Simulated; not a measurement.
**AlSi23HO48 defect cell: relaxing the atoms and phonons**

The task, for AlSi23HO48 defect cell: 2 runs in a chain (relaxing the atoms and phonons).

Method: DFT PBE, scalar-relativistic, plane waves, PAW.

**1. The starting structure**

It takes space group P1 (No. 1, triclinic). The conventional cell has a = 9.832 Å, b = 9.832 Å, c = 10.818 Å, α = 90.00°, β = 90.00°, γ = 120.00°. H (site symmetry 1) has 1 O at 0.97 Å as nearest neighbours. O (site symmetry 1) is surrounded by 1 H at 0.97 Å. Around Al (site symmetry 1) lie 4 O at 1.61 Å. Si (site symmetry 1) is surrounded by 4 O at 1.61 Å. O (site symmetry 1) has 1 Al at 1.61 Å and 1 Si at 1.61 Å as nearest neighbours. O (site symmetry 1) has 2 Si at 1.61 Å as nearest neighbours. Only part of the 73 independent sites is listed.

Coordinates:

```cif
data_structure
_symmetry_space_group_name_H-M 'P 1'
_symmetry_Int_Tables_number 1
_cell_length_a 9.8316
_cell_length_b 9.8316
_cell_length_c 10.8182
_cell_angle_alpha 90.000
_cell_angle_beta 90.000
_cell_angle_gamma 120.000
_cell_volume 905.60
loop_
_atom_site_label
_atom_site_type_symbol
_atom_site_fract_x
_atom_site_fract_y
_atom_site_fract_z
_atom_site_occupancy
H1 H 0.51309 0.13708 0.18017 1
O1 O 0.42690 0.13400 0.22617 1
Al1 Al 0.26515 0.00000 0.16667 1
Si1 Si 0.50000 0.26515 0.33333 1
O2 O 0.29290 0.86600 0.10717 1
O3 O 0.70710 0.07310 0.05950 1
O4 O 0.79290 0.36600 0.10717 1
O5 O 0.57310 0.20710 0.94050 1
O6 O 0.63400 0.42690 0.27383 1
Si2 Si 0.73485 0.23485 0.00000 1
O7 O 0.57310 0.20710 0.44050 1
O8 O 0.63400 0.92690 0.27383 1
O9 O 0.20710 0.07310 0.05950 1
Si3 Si 0.76515 0.50000 0.16667 1
Si4 Si 0.76515 0.00000 0.16667 1
O10 O 0.13400 0.92690 0.27383 1
O11 O 0.36600 0.29290 0.39283 1
O12 O 0.36600 0.79290 0.39283 1
O13 O 0.86600 0.29290 0.39283 1
Si5 Si 0.23485 0.23485 0.00000 1
O14 O 0.29290 0.36600 0.10717 1
O15 O 0.70710 0.57310 0.05950 1
Si6 Si 0.73485 0.23485 0.50000 1
Si7 Si 0.50000 0.76515 0.33333 1
Si8 Si 0.50000 0.26515 0.83333 1
Si9 Si 0.23485 0.73485 0.00000 1
O16 O 0.36600 0.29290 0.89283 1
O17 O 0.92690 0.13400 0.22617 1
O18 O 0.36600 0.79290 0.89283 1
O19 O 0.86600 0.29290 0.89283 1
O20 O 0.92690 0.63400 0.22617 1
Si10 Si 0.00000 0.26515 0.33333 1
O21 O 0.42690 0.63400 0.22617 1
O22 O 0.70710 0.07310 0.55950 1
O23 O 0.79290 0.86600 0.10717 1
Si11 Si 0.23485 0.23485 0.50000 1
Si12 Si 0.00000 0.76515 0.33333 1
Si13 Si 0.23485 0.73485 0.50000 1
O24 O 0.20710 0.07310 0.55950 1
O25 O 0.20710 0.57310 0.05950 1
O26 O 0.42690 0.13400 0.72617 1
O27 O 0.07310 0.70710 0.94050 1
O28 O 0.63400 0.42690 0.77383 1
O29 O 0.07310 0.70710 0.44050 1
Si14 Si 0.50000 0.76515 0.83333 1
O30 O 0.29290 0.86600 0.60717 1
Si15 Si 0.26515 0.50000 0.16667 1
O31 O 0.57310 0.70710 0.94050 1
O32 O 0.63400 0.92690 0.77383 1
O33 O 0.79290 0.36600 0.60717 1
O34 O 0.57310 0.70710 0.44050 1
O35 O 0.07310 0.20710 0.94050 1
O36 O 0.13400 0.42690 0.27383 1
O37 O 0.13400 0.92690 0.77383 1
O38 O 0.07310 0.20710 0.44050 1
Si16 Si 0.73485 0.73485 0.00000 1
O39 O 0.70710 0.57310 0.55950 1
Si17 Si 0.26515 0.00000 0.66667 1
Si18 Si 0.00000 0.26515 0.83333 1
Si19 Si 0.00000 0.76515 0.83333 1
O40 O 0.86600 0.79290 0.39283 1
O41 O 0.29290 0.36600 0.60717 1
Si20 Si 0.76515 0.50000 0.66667 1
Si21 Si 0.73485 0.73485 0.50000 1
Si22 Si 0.76515 0.00000 0.66667 1
O42 O 0.20710 0.57310 0.55950 1
O43 O 0.86600 0.79290 0.89283 1
O44 O 0.92690 0.13400 0.72617 1
O45 O 0.79290 0.86600 0.60717 1
O46 O 0.92690 0.63400 0.72617 1
O47 O 0.42690 0.63400 0.72617 1
O48 O 0.13400 0.42690 0.77383 1
Si23 Si 0.26515 0.50000 0.66667 1
```

**2. Relaxing the atoms: AlSi23HO48 defect cell, no spin**

File input.yaml:

```yaml
crystal:
  lattice:
    - [9.8316, 0.0, 0.0]
    - [-4.9158, 8.51441536, 0.0]
    - [0.0, 0.0, 10.8182]
  atoms:
    - { symbol: H, position: [0.51308766, 0.1370764, 0.18017147] }
    - { symbol: O, position: [0.4269, 0.134, 0.22616667] }
    - { symbol: Al, position: [0.26515, 0.0, 0.16666667] }
    - { symbol: Si, position: [0.5, 0.26515, 0.33333333] }
    - { symbol: O, position: [0.2929, 0.866, 0.10716667] }
    - { symbol: O, position: [0.7071, 0.0731, 0.0595] }
    - { symbol: O, position: [0.7929, 0.366, 0.10716667] }
    - { symbol: O, position: [0.5731, 0.2071, 0.9405] }
    - { symbol: O, position: [0.634, 0.4269, 0.27383333] }
    - { symbol: Si, position: [0.73485, 0.23485, 0.0] }
    - { symbol: O, position: [0.5731, 0.2071, 0.4405] }
    - { symbol: O, position: [0.634, 0.9269, 0.27383333] }
    - { symbol: O, position: [0.2071, 0.0731, 0.0595] }
    - { symbol: Si, position: [0.76515, 0.5, 0.16666667] }
    - { symbol: Si, position: [0.76515, 0.0, 0.16666667] }
    - { symbol: O, position: [0.134, 0.9269, 0.27383333] }
    - { symbol: O, position: [0.366, 0.2929, 0.39283333] }
    - { symbol: O, position: [0.366, 0.7929, 0.39283333] }
    - { symbol: O, position: [0.866, 0.2929, 0.39283333] }
    - { symbol: Si, position: [0.23485, 0.23485, 0.0] }
    - { symbol: O, position: [0.2929, 0.366, 0.10716667] }
    - { symbol: O, position: [0.7071, 0.5731, 0.0595] }
    - { symbol: Si, position: [0.73485, 0.23485, 0.5] }
    - { symbol: Si, position: [0.5, 0.76515, 0.33333333] }
    - { symbol: Si, position: [0.5, 0.26515, 0.83333333] }
    - { symbol: Si, position: [0.23485, 0.73485, 0.0] }
    - { symbol: O, position: [0.366, 0.2929, 0.89283333] }
    - { symbol: O, position: [0.9269, 0.134, 0.22616667] }
    - { symbol: O, position: [0.366, 0.7929, 0.89283333] }
    - { symbol: O, position: [0.866, 0.2929, 0.89283333] }
    - { symbol: O, position: [0.9269, 0.634, 0.22616667] }
    - { symbol: Si, position: [0.0, 0.26515, 0.33333333] }
    - { symbol: O, position: [0.4269, 0.634, 0.22616667] }
    - { symbol: O, position: [0.7071, 0.0731, 0.5595] }
    - { symbol: O, position: [0.7929, 0.866, 0.10716667] }
    - { symbol: Si, position: [0.23485, 0.23485, 0.5] }
    - { symbol: Si, position: [0.0, 0.76515, 0.33333333] }
    - { symbol: Si, position: [0.23485, 0.73485, 0.5] }
    - { symbol: O, position: [0.2071, 0.0731, 0.5595] }
    - { symbol: O, position: [0.2071, 0.5731, 0.0595] }
    - { symbol: O, position: [0.4269, 0.134, 0.72616667] }
    - { symbol: O, position: [0.0731, 0.7071, 0.9405] }
    - { symbol: O, position: [0.634, 0.4269, 0.77383333] }
    - { symbol: O, position: [0.0731, 0.7071, 0.4405] }
    - { symbol: Si, position: [0.5, 0.76515, 0.83333333] }
    - { symbol: O, position: [0.2929, 0.866, 0.60716667] }
    - { symbol: Si, position: [0.26515, 0.5, 0.16666667] }
    - { symbol: O, position: [0.5731, 0.7071, 0.9405] }
    - { symbol: O, position: [0.634, 0.9269, 0.77383333] }
    - { symbol: O, position: [0.7929, 0.366, 0.60716667] }
    - { symbol: O, position: [0.5731, 0.7071, 0.4405] }
    - { symbol: O, position: [0.0731, 0.2071, 0.9405] }
    - { symbol: O, position: [0.134, 0.4269, 0.27383333] }
    - { symbol: O, position: [0.134, 0.9269, 0.77383333] }
    - { symbol: O, position: [0.0731, 0.2071, 0.4405] }
    - { symbol: Si, position: [0.73485, 0.73485, 0.0] }
    - { symbol: O, position: [0.7071, 0.5731, 0.5595] }
    - { symbol: Si, position: [0.26515, 0.0, 0.66666667] }
    - { symbol: Si, position: [0.0, 0.26515, 0.83333333] }
    - { symbol: Si, position: [0.0, 0.76515, 0.83333333] }
    - { symbol: O, position: [0.866, 0.7929, 0.39283333] }
    - { symbol: O, position: [0.2929, 0.366, 0.60716667] }
    - { symbol: Si, position: [0.76515, 0.5, 0.66666667] }
    - { symbol: Si, position: [0.73485, 0.73485, 0.5] }
    - { symbol: Si, position: [0.76515, 0.0, 0.66666667] }
    - { symbol: O, position: [0.2071, 0.5731, 0.5595] }
    - { symbol: O, position: [0.866, 0.7929, 0.89283333] }
    - { symbol: O, position: [0.9269, 0.134, 0.72616667] }
    - { symbol: O, position: [0.7929, 0.866, 0.60716667] }
    - { symbol: O, position: [0.9269, 0.634, 0.72616667] }
    - { symbol: O, position: [0.4269, 0.634, 0.72616667] }
    - { symbol: O, position: [0.134, 0.4269, 0.77383333] }
    - { symbol: Si, position: [0.26515, 0.5, 0.66666667] }
scf:
  occupations: { method: fixed }
output:
  forces: true
  stress: false
  eigenvalues: true
kpoints:
  mp_grid: { grid: [1, 1, 1] }
hamiltonian:
  xc: pbe
relax:
  f_tol: 0.01
  max_steps: 100
```

On the command line:

```bash
dft run input.yaml --threads 8 --pin off --max-ram 16384MiB --backend cpu --events-out ev --progress --plain --runs-dir out
```

Standard output, cut to the lines that bear on the results:

```text
Warning: RAYON_NUM_THREADS=8 ignored (pool sized by the plan → 8); use --threads N
[...]
Pseudopotentials: kind: paw
Pseudopotential: H, paw, valence charge 1, recommended cutoff 420 eV (normal), H.paw
Pseudopotential: O, paw, valence charge 6, recommended cutoff 420 eV (normal), O.paw
Pseudopotential: Al, paw, valence charge 3, recommended cutoff 420 eV (normal), Al.paw
Pseudopotential: Si, paw, valence charge 4, recommended cutoff 420 eV (normal), Si.paw
Functional definition: PBE
[...]
Crystal: 73 atoms, lattice volume = 905.595 Å³
Basis set: ecut = 420 eV, 17821 PW (Γ), exchange–correlation on 144×144×150 points (8 copies of the dense FFT grid, shifted against one another)
Bands: 265, of which v1, the nominal top of the filled ones, is band 192 counted from 1 (191 counted from 0)
Symmetry: 1 space group operations
Space group: P1 (ITA 1), of the structure as read, at distance tolerance 9.7e-5 Å
k-points: 1
[...]
SCF iter   1: F=—  HF=-42492.403495 eV  |F-HF|=—  |Δ(HF+E_count)|=         —  Δρ=1.55e-3  dr2=2.57e-2  ethr=1.77e-3  ⟨swp⟩=5.0  Hψ=1053  notcnv=0  defer=70
[...]
relax step   1: F+E_penalty+E_count = -42492.41247864 eV  Δ(F+E_penalty+E_count) = +0.000e0 eV  max|allowed force component| = 3.809e0 eV/Å  Δτ_max = 0.0000 Å  (6 SCF iters, dr2 threshold 2.50e-6 eV, accepted)
[...]
    - { symbol: O, position: [0.06636694419150835, 0.20252011754331684, 0.44091532909293774] }
    - { symbol: Si, position: [0.7310321676784843, 0.7337715896323727, 0.0004719852743975712] }
    - { symbol: O, position: [0.6981801170250752, 0.5689902616192971, 0.5548683697486824] }
    - { symbol: Si, position: [0.2684497557451063, 0.0019877070459029924, 0.668889849258544] }
    - { symbol: Si, position: [0.004566610637419893, 0.2704069409282503, 0.8332140238672545] }
    - { symbol: Si, position: [0.003176693556204313, 0.7738605485351469, 0.8373299642214923] }
    - { symbol: O, position: [0.8542714548152237, 0.7926522706821113, 0.3878858133363685] }
    - { symbol: O, position: [0.301549422832997, 0.36745991562323504, 0.5981897854750035] }
    - { symbol: Si, position: [0.768994086920562, 0.5099190725862155, 0.6659066449601333] }
    - { symbol: Si, position: [0.727035982959946, 0.7349633497886222, 0.49849693474655576] }
    - { symbol: Si, position: [0.7685339834593469, 0.00202648873997709, 0.6692002476283995] }
    - { symbol: O, position: [0.20473043038467076, 0.568823043210325, 0.5535477193526432] }
    - { symbol: O, position: [0.8701480273607648, 0.8058043659129641, 0.8976496301698252] }
    - { symbol: O, position: [0.9342307474611158, 0.13428042839667934, 0.7273582854701877] }
    - { symbol: O, position: [0.7918251663141647, 0.8640645979433947, 0.6092155717449127] }
    - { symbol: O, position: [0.9301705885032686, 0.651326666227865, 0.7222874427539717] }
    - { symbol: O, position: [0.4372440906736032, 0.6365969144482617, 0.715279175702251] }
    - { symbol: O, position: [0.14151101433288682, 0.4302148225752937, 0.770520302350078] }
    - { symbol: Si, position: [0.27074790271669097, 0.5002435273203392, 0.6602201126700614] }
```

Run time: 59 s. Hardware: 8 threads of Intel Xeon Platinum 8259CL at 2.50GHz (Skylake/Cascade Lake), shared host; peak memory 1.2 GiB.

Relaxation path:

| step | energy from step 1 (eV/cell) | largest force component (eV/Å) |
| --- | --- | --- |
| 1 | 0.0000 | 3.8087 |
| 2 | -1.0729 | 2.6288 |
| 3 | -2.1093 | 0.9382 |
| 4 | -2.0226 | 4.2460 |
| 5 | -2.2523 | 0.2242 |
| 6 | -2.2820 | 0.2719 |
| 7 | -2.3080 | 0.1324 |
| 8 | -2.3258 | 0.5868 |
| 9 | -2.3511 | 0.5614 |
| 10 | -2.3700 | 0.5105 |
| 11 | -2.3778 | 0.1266 |
| 12 | -2.3844 | 0.0669 |
| 13 | -2.3854 | 0.0190 |
| 14 | -2.3855 | 0.0099 |

Step 1 is the start. Step 4 was tried and not accepted.

**3. Phonons**

It takes the final geometry of step 2.

File input.yaml:

```yaml
crystal:
  lattice:
    - [9.8316, 0.0, 0.0]
    - [-4.9158, 8.51441536, 0.0]
    - [0.0, 0.0, 10.8182]
  atoms:
    - { symbol: H, position: [0.511430294, 0.0613468655, 0.2486171832] }
    - { symbol: O, position: [0.4548371367, 0.1205507282, 0.2368980235] }
    - { symbol: Al, position: [0.2596201129, -0.014486339, 0.163580237] }
    - { symbol: Si, position: [0.5086737922, 0.2701656622, 0.3399103414] }
    - { symbol: O, position: [0.3009041934, 0.8461247833, 0.1089945406] }
    - { symbol: O, position: [0.7059386738, 0.0732154537, 0.0509082087] }
    - { symbol: O, position: [0.7978178919, 0.3656192494, 0.1092735085] }
    - { symbol: O, position: [0.5714494925, 0.2140351209, 0.9421440973] }
    - { symbol: O, position: [0.6337180282, 0.4297009619, 0.2724943868] }
    - { symbol: Si, position: [0.7369561378, 0.2401453473, -0.0046593708] }
    - { symbol: O, position: [0.5773620584, 0.218203373, 0.4542219777] }
    - { symbol: O, position: [0.6163939216, 0.9403194959, 0.26882042] }
    - { symbol: O, position: [0.2148857624, 0.0734983228, 0.047380699] }
    - { symbol: Si, position: [0.7697953217, 0.5029521869, 0.1654610546] }
    - { symbol: Si, position: [0.7576678692, 0.0005335263, 0.1642267932] }
    - { symbol: O, position: [0.1341386073, 0.9335628302, 0.287259748] }
    - { symbol: O, position: [0.3559877033, 0.278824117, 0.3802274196] }
    - { symbol: O, position: [0.3531495168, 0.7961358446, 0.3878255579] }
    - { symbol: O, position: [0.8663572312, 0.3001577712, 0.390927167] }
    - { symbol: Si, position: [0.2376645564, 0.2353904378, -0.0027814296] }
    - { symbol: O, position: [0.3040127575, 0.3639827008, 0.1099388572] }
    - { symbol: O, position: [0.70687998, 0.5695621089, 0.0553291976] }
    - { symbol: Si, position: [0.7444968396, 0.2447898454, 0.5063820664] }
    - { symbol: Si, position: [0.4897363337, 0.7688640928, 0.3298791096] }
    - { symbol: Si, position: [0.5009339543, 0.2725371422, 0.8309058119] }
    - { symbol: Si, position: [0.2324707742, 0.7241852643, -0.0032466258] }
    - { symbol: O, position: [0.3642727939, 0.3032630858, 0.8832237461] }
    - { symbol: O, position: [0.9206915359, 0.1313072843, 0.2258427271] }
    - { symbol: O, position: [0.3564358656, 0.7835706875, 0.8813855769] }
    - { symbol: O, position: [0.8671674907, 0.3015183163, 0.8857001618] }
    - { symbol: O, position: [0.9308232031, 0.6376594699, 0.2265327374] }
    - { symbol: Si, position: [-0.0015930151, 0.2658587779, 0.3317270401] }
    - { symbol: O, position: [0.4269776599, 0.637463384, 0.2215435622] }
    - { symbol: O, position: [0.7124713962, 0.0783864024, 0.5610002333] }
    - { symbol: O, position: [0.7781109572, 0.856761265, 0.1151385826] }
    - { symbol: Si, position: [0.2310033109, 0.2282953014, 0.4953679181] }
    - { symbol: Si, position: [-0.0027996603, 0.7695387992, 0.3371482188] }
    - { symbol: Si, position: [0.2258619697, 0.7327470161, 0.500949826] }
    - { symbol: O, position: [0.203179091, 0.0677669734, 0.5591704006] }
    - { symbol: O, position: [0.2007739745, 0.5539285898, 0.0467708146] }
    - { symbol: O, position: [0.4354376169, 0.1404637091, 0.7217327614] }
    - { symbol: O, position: [0.067079124, 0.7015852947, 0.9425055385] }
    - { symbol: O, position: [0.6389259491, 0.4371373823, 0.7750764736] }
    - { symbol: O, position: [0.0574179457, 0.7009404175, 0.4498459419] }
    - { symbol: Si, position: [0.4987401325, 0.7631802659, 0.8282586313] }
    - { symbol: O, position: [0.2933196869, 0.8635889272, 0.6107708418] }
    - { symbol: Si, position: [0.2661629525, 0.4961859627, 0.1615682967] }
    - { symbol: O, position: [0.5677295266, 0.7013212889, 0.9379854161] }
    - { symbol: O, position: [0.6351934811, 0.9320547993, 0.7765289967] }
    - { symbol: O, position: [0.8086325305, 0.3787703969, 0.6124028674] }
    - { symbol: O, position: [0.5657174439, 0.7153528078, 0.4398876919] }
    - { symbol: O, position: [0.0716421684, 0.2136716664, 0.9466824138] }
    - { symbol: O, position: [0.1351756777, 0.4269915562, 0.2714765132] }
    - { symbol: O, position: [0.1424927221, 0.9379370498, 0.7815813719] }
    - { symbol: O, position: [0.0663669442, 0.2025201175, 0.4409153291] }
    - { symbol: Si, position: [0.7310321677, 0.7337715896, 0.0004719853] }
    - { symbol: O, position: [0.698180117, 0.5689902616, 0.5548683697] }
    - { symbol: Si, position: [0.2684497557, 0.001987707, 0.6688898493] }
    - { symbol: Si, position: [0.0045666106, 0.2704069409, 0.8332140239] }
    - { symbol: Si, position: [0.0031766936, 0.7738605485, 0.8373299642] }
    - { symbol: O, position: [0.8542714548, 0.7926522707, 0.3878858133] }
    - { symbol: O, position: [0.3015494228, 0.3674599156, 0.5981897855] }
    - { symbol: Si, position: [0.7689940869, 0.5099190726, 0.665906645] }
    - { symbol: Si, position: [0.727035983, 0.7349633498, 0.4984969347] }
    - { symbol: Si, position: [0.7685339835, 0.0020264887, 0.6692002476] }
    - { symbol: O, position: [0.2047304304, 0.5688230432, 0.5535477194] }
    - { symbol: O, position: [0.8701480274, 0.8058043659, 0.8976496302] }
    - { symbol: O, position: [0.9342307475, 0.1342804284, 0.7273582855] }
    - { symbol: O, position: [0.7918251663, 0.8640645979, 0.6092155717] }
    - { symbol: O, position: [0.9301705885, 0.6513266662, 0.7222874428] }
    - { symbol: O, position: [0.4372440907, 0.6365969144, 0.7152791757] }
    - { symbol: O, position: [0.1415110143, 0.4302148226, 0.7705203024] }
    - { symbol: Si, position: [0.2707479027, 0.5002435273, 0.6602201127] }
scf:
  occupations: { method: fixed }
output:
  stress: false
  eigenvalues: true
kpoints:
  mp_grid: { grid: [1, 1, 1] }
hamiltonian:
  xc: pbe
phonons:
  supercell: [1, 1, 1]
  displaced_sites: [0, 1]
  amplitude: 0.01
```

On the command line:

```bash
dft run input.yaml --threads 8 --pin off --max-ram 16384MiB --backend cpu --events-out ev --progress --plain --runs-dir out
```

Standard output, cut to the lines that bear on the results:

```text
Warning: RAYON_NUM_THREADS=8 ignored (pool sized by the plan → 8); use --threads N
[...]
[... 6 set-up lines as earlier in the session ...]
[...]
Crystal: 73 atoms, lattice volume = 905.595 Å³
Basis set: ecut = 420 eV, 17821 PW (Γ), exchange–correlation on 144×144×150 points (8 copies of the dense FFT grid, shifted against one another)
Bands: 265, of which v1, the nominal top of the filled ones, is band 192 counted from 1 (191 counted from 0)
[... 1 set-up line as earlier in the session ...]
k-points: 1
[...]
  symmetry images taken by strict's conditions (phonons.symmetry_images: auto; settled by no image being taken that strict refuses)
  force constants formed among 2 of 73 sites (H 0, O 1); the other 71 at rest. The modes move the named sites alone.
  the frequencies, the zero-point energy and the sums are of the block with the acoustic sum rule laid on its rows. Row sums over every site: 2.9e-4 eV/Å² at the most
  transpose residual: 6.6e-3 eV/Å²
  largest component of a force at the reference: 4.8e-3 eV/Å on a named site, 9.9e-3 eV/Å on a site at rest
  frequencies among the named sites at Γ of the cell (cm⁻¹): 276.13 420.44 665.06 673.35 1166.04 3278.94
  unstable modes among the named sites: 0
  frequencies as built, with no sum rule (cm⁻¹): 276.13 420.45 665.04 673.35 1166.04 3278.94
  zero-point energy: 0.401707 eV/cell   skipped modes (ω ≤ 0): 0
  not written: the harmonic force-constant file, the file of eigenvectors (these modes' are written with the force constants), the density of states and the dispersion, which are of every site
```

It took 41 s on 8 threads of Intel Xeon Platinum 8259CL at 2.50GHz (Skylake/Cascade Lake), shared host; peak memory 1.2 GiB.

**4. Results**

```
step  energy (eV)  gap on the mesh (eV)  time
   2   -42494.798                  5.39  59 s
```

| quantity | value |
| --- | --- |
| local modes (step 3) | 276, 420, 665, 673, 1166, 3279 cm⁻¹ |

What this shows: The modes of step 3 move 2 of the 73 atoms alone, the rest held, so they are local, harmonic estimates and the soft ones are least sound.

These are semilocal Kohn-Sham gaps, which aren't the measured quantity.
